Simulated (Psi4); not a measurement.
**One shape, several levels: SbH3 (stibine)**

Aim: a comparison of 3 runs (U-r2SCAN0-D3(BJ)+ATM/def2-TZVPPD, SCS-MP2/def2-TZVPD, LCCSD/def2-TZVPP) of SbH3 (stibine). 

Program for the calculation: Psi4 1.11.

3 further runs of the same task are left out: 2 that didn't finish, 1 set aside as unsound or not needed.

### 1 The structure to begin with

SbH3 has 4 atoms, charge 0, and is taken as a singlet. SMILES: `[SbH3]`. The shape is that of a PBE0-D4/def2-TZVP optimisation.

Bond lengths: Sb1–H2 1.707 Å, Sb1–H3 1.707 Å, Sb1–H4 1.707 Å. Angles: H2–Sb1–H3 91.4°, H2–Sb1–H4 91.4°, H3–Sb1–H4 91.4°.

### 2 A single-point energy at U-r2SCAN0-D3(BJ)+ATM/def2-TZVPPD (density fitting, core potential, ddCOSMO dimethylsulfoxide) (run 1)

Contents of job.json:

```json
{
 "schema_name": "qcschema_input",
 "schema_version": 1,
 "molecule": {
  "schema_name": "qcschema_molecule",
  "schema_version": 2,
  "symbols": ["Sb", "H", "H", "H"],
  "geometry": [0.86228203, -0.58543715, -0.87777778, 1.59473988, 0.13643823, 2.18055498, -1.96361442, -1.8602464, 0.01681856, -0.49321852, 2.30905635, -1.31959575],
  "molecular_charge": 0,
  "molecular_multiplicity": 1,
  "fix_symmetry": "c1"
 },
 "driver": "energy",
 "model": {
  "method": "r2scan0-d3bjatm",
  "basis": "def2-TZVPPD"
 },
 "keywords": {
  "reference": "uks",
  "ddx": true,
  "ddx_model": "cosmo",
  "ddx_solvent": "dimethylsulfoxide",
  "ddx_radii_set": "uff"
 }
}
```

The run is started by

```sh
$ psi4 --qcschema job.json -n 1 --memory 1600MB
```

stdout:

```text
[...]
    !!!  WARNING: ECP capability is in beta. Please check occupations closely.  !!!
[...]
  Running in c1 symmetry.
[...]
  Nuclear repulsion =   22.034308898789828
[...]
  Multiplicity = 1
[...]
  Nalpha       = 13
  Nbeta        = 13
[...]
    Number of basis functions: 107
[...]
   @DF-UKS iter   1:  -241.80546105985184   -1.31930e+00   7.51629e-03 DIIS/ADIIS
[...]
   @DF-UKS iter   7:  -242.09062090116694   -2.11618e-07   8.31748e-07 DIIS
[...]
   @S^2 Observed:               -1.065814104E-14
[...]
  @DF-UKS Final Energy:  -242.09062090116694
   => Energetics <=
    Nuclear Repulsion Energy =             22.0343088987898277
    One-Electron Energy =                -465.5918422145269915
    Two-Electron Energy =                 217.1348425249902334
    DFT Exchange-Correlation Energy =     -15.6663671621108644
    Empirical Dispersion Energy =          -0.0004732819326663
    VV10 Nonlocal Energy =                  0.0000000000000000
    DD Solvation Energy =                 -0.0010896663764985
    Total Energy =                       -242.0906209011669432
[...]
 Multipole Moments:
 ------------------------------------------------------------------------------------
     Multipole            Electronic (a.u.)      Nuclear  (a.u.)        Total (a.u.)
 ------------------------------------------------------------------------------------
 L = 1.  Multiply by 2.5417464519 to convert [e a0] to [Debye]
 Dipole X            :          2.8281166           -2.7196881            0.1084285
 Dipole Y            :         -1.9229722            1.8464552           -0.0765170
 Dipole Z            :         -2.8814699            2.7687143           -0.1127556
 Magnitude           :                                                    0.1741420
[...]
```

The result, in JSON:

```text
{
 "driver": "energy",
 "model": {
  "method": "r2scan0-d3bjatm",
  "basis": "def2-TZVPPD"
 },
 "success": true,
 "return_result": -242.09062090116694,
 "properties": {
  "calcinfo_nbasis": 107,
  "calcinfo_nmo": 107,
  "calcinfo_nalpha": 13,
  "calcinfo_nbeta": 13,
  "calcinfo_natom": 4,
  "nuclear_repulsion_energy": 48.06791938275156,
  "return_energy": -242.09062090116694,
  "scf_one_electron_energy": -465.591842214527,
  "scf_two_electron_energy": 217.13484252499023,
  "scf_xc_energy": -15.666367162110864,
  "scf_dispersion_correction_energy": -0.0004732819326662541,
  "scf_dipole_moment": [0.1084285371013376, -0.07651699556461855, -0.11275564560937257],
  "scf_total_energy": -242.09062090116694,
  "scf_iterations": 7
 }
}
```

It took 11 s on 1 thread of Intel Xeon 6975P-C (Granite Rapids), shared host; peak memory 0.89 GiB.

### 3 A single-point energy at SCS-MP2/def2-TZVPD (density fitting, core potential) (run 2)

Contents of job.dat:

```
memory 1.6 GB

molecule molecule1 {
  Sb     0.456300    -0.309800    -0.464500
  H      0.843900     0.072200     1.153900
  H     -1.039100    -0.984400     0.008900
  H     -0.261000     1.221900    -0.698300
  no_reorient
  no_com
}

set globals {
  basis def2-TZVPD
  scf_type df
  num_frozen_docc 4
  mp2_type df
}

result, w = energy("scs-mp2", return_wfn=True)
print_variables()
```

The run is started by

```sh
$ psi4 -n 1 job.dat job.out
```

job.out:

```text
[...]
    !!!  WARNING: ECP capability is in beta. Please check occupations closely.  !!!
[...]
  Running in c1 symmetry.
[...]
  Nuclear repulsion =   22.034308890304267
[...]
  Multiplicity = 1
[...]
  Nalpha       = 13
  Nbeta        = 13
[...]
    Number of basis functions: 83
[...]
   @DF-RHF iter   1:  -240.85107603117766   -1.78691e+00   6.47956e-03 DIIS/ADIIS
[...]
   @DF-RHF iter  11:  -240.97998609412721   -9.94760e-13   2.37036e-09 DIIS
[...]
  @DF-RHF Final Energy:  -240.97998609412721
   => Energetics <=
    Nuclear Repulsion Energy =             22.0343088903042670
    One-Electron Energy =                -465.2060959204027313
    Two-Electron Energy =                 202.1918009359712585
    Total Energy =                       -240.9799860941272129
[...]
 Multipole Moments:
 ------------------------------------------------------------------------------------
     Multipole            Electronic (a.u.)      Nuclear  (a.u.)        Total (a.u.)
 ------------------------------------------------------------------------------------
 L = 1.  Multiply by 2.5417464519 to convert [e a0] to [Debye]
 Dipole X            :        -18.8920010           18.9703937            0.0783927
 Dipole Y            :         12.8266176          -12.8798064           -0.0531888
 Dipole Z            :         19.2312865          -19.3111113           -0.0798248
 Magnitude           :                                                    0.1238808
[...]
	SCS-MP2 Total Energy (a.u.)        :  -241.31533362169267
	SOS-MP2 Total Energy (a.u.)        :  -241.27841028101449
	SCSN-MP2 Total Energy (a.u.)       :  -241.17494133290805
[...]
	SOS-PI-MP2 Total Energy (a.u.)     :  -241.32814764549570
[...]
	MP2 Total Energy (a.u.)            :  -241.33944293856783
[...]
```

Wall time 2.5 s (1 thread of Intel Xeon 6975P-C (Granite Rapids), shared host); peak memory 0.39 GiB.

### 4 A single-point energy at LCCSD/def2-TZVPP (core potential) (run 3)

Contents of h3sb.xyz:

```xyz
4
H3Sb
Sb     0.456300    -0.309800    -0.464500
H      0.843900     0.072200     1.153900
H     -1.039100    -0.984400     0.008900
H     -0.261000     1.221900    -0.698300
```

Contents of calc.py:

```python
import psi4

psi4.set_memory('1600 MB')
psi4.set_num_threads(1)
psi4.set_output_file('run.log', False)

with open('h3sb.xyz') as f:
    atoms = ''.join(f.readlines()[2:])
molecule = psi4.geometry('0 1\n' + atoms + '')

options = {'basis': 'def2-TZVPP', 'scf_type': 'pk', 'num_frozen_docc': 4}
psi4.set_options(options)

energy_value = psi4.energy("lccsd")
print('E =', round(energy_value, 9))
```

The run is started by

```sh
$ python calc.py
```

run.log:

```text
[...]
  Running in c1 symmetry.
[...]
  Nuclear repulsion =   22.034308890304267
[...]
  Multiplicity = 1
[...]
  Nalpha       = 13
  Nbeta        = 13
[...]
    Number of basis functions: 92
[...]
   @RHF iter   1:  -240.87881879407402   -1.96850e+00   5.28993e-03 ADIIS/DIIS
[...]
   @RHF iter  11:  -240.98045970606017   -3.63798e-12   2.26140e-09 DIIS
[...]
    Orbital Energies [Eh]
    ---------------------
    Doubly Occupied:
       1A     -6.519844     2A     -4.590061     3A     -4.590061
       4A     -4.585009     5A     -1.622156     6A     -1.622156
       7A     -1.616010     8A     -1.616010     9A     -1.612083
      10A     -0.749817    11A     -0.462185    12A     -0.462175
      13A     -0.360292
[...]
  @RHF Final Energy:  -240.98045970606017
   => Energetics <=
    Nuclear Repulsion Energy =             22.0343088903042670
    One-Electron Energy =                -465.2138191201907489
    Two-Electron Energy =                 202.1990505238263154
    Total Energy =                       -240.9804597060601736
[...]
 Multipole Moments:
 ------------------------------------------------------------------------------------
     Multipole            Electronic (a.u.)      Nuclear  (a.u.)        Total (a.u.)
 ------------------------------------------------------------------------------------
 L = 1.  Multiply by 2.5417464519 to convert [e a0] to [Debye]
 Dipole X            :          2.8108095           -2.7196881            0.0911214
 Dipole Y            :         -1.9082864            1.8464553           -0.0618312
 Dipole Z            :         -2.8614966            2.7687143           -0.0927824
 Magnitude           :                                                    0.1439957
[...]
      * SCS-MP2 total energy:                 -241.325749280626
[...]
      * MP2 total energy:                     -241.348783040609
[...]
```

On the terminal:

```text
E = -241.369659298
```

Wall time 8.4 s (1 thread of Intel Xeon 6975P-C (Granite Rapids), shared host); peak memory 0.7 GiB.

### 5 Overview of the runs

```tsv
run	level	radii	frozen core orbitals	energy (Eh)	HOMO energy (eV)	LUMO energy (eV)	HOMO–LUMO gap (eV)	wall time
1	U-r2SCAN0-D3(BJ)+ATM/def2-TZVPPD (density fitting, core potential, ddCOSMO dimethylsulfoxide)	UFF	0	-242.090621	-7.67	0.08	7.76	11 s
2	SCS-MP2/def2-TZVPD (density fitting, core potential)	–	4	-241.315334	-9.81	1.81	11.62	2.5 s
3	LCCSD/def2-TZVPP (core potential)	–	4	-241.369659	-9.80	2.53	12.33	8.4 s
```

### 6 Outcome

| quantity | value |
| --- | --- |
| run 3: total energy | -241.36966 Eh |
| run 3: HOMO energy (Hartree–Fock orbitals) | -9.80 eV |
| run 3: LUMO energy (Hartree–Fock orbitals) | 2.53 eV |
| run 3: HOMO–LUMO gap (Hartree–Fock orbitals) | 12.33 eV |
| run 3: correlation energy (4 core orbitals frozen) | -389.2 mEh |

All runs together took 21 s, the longest 11 s.
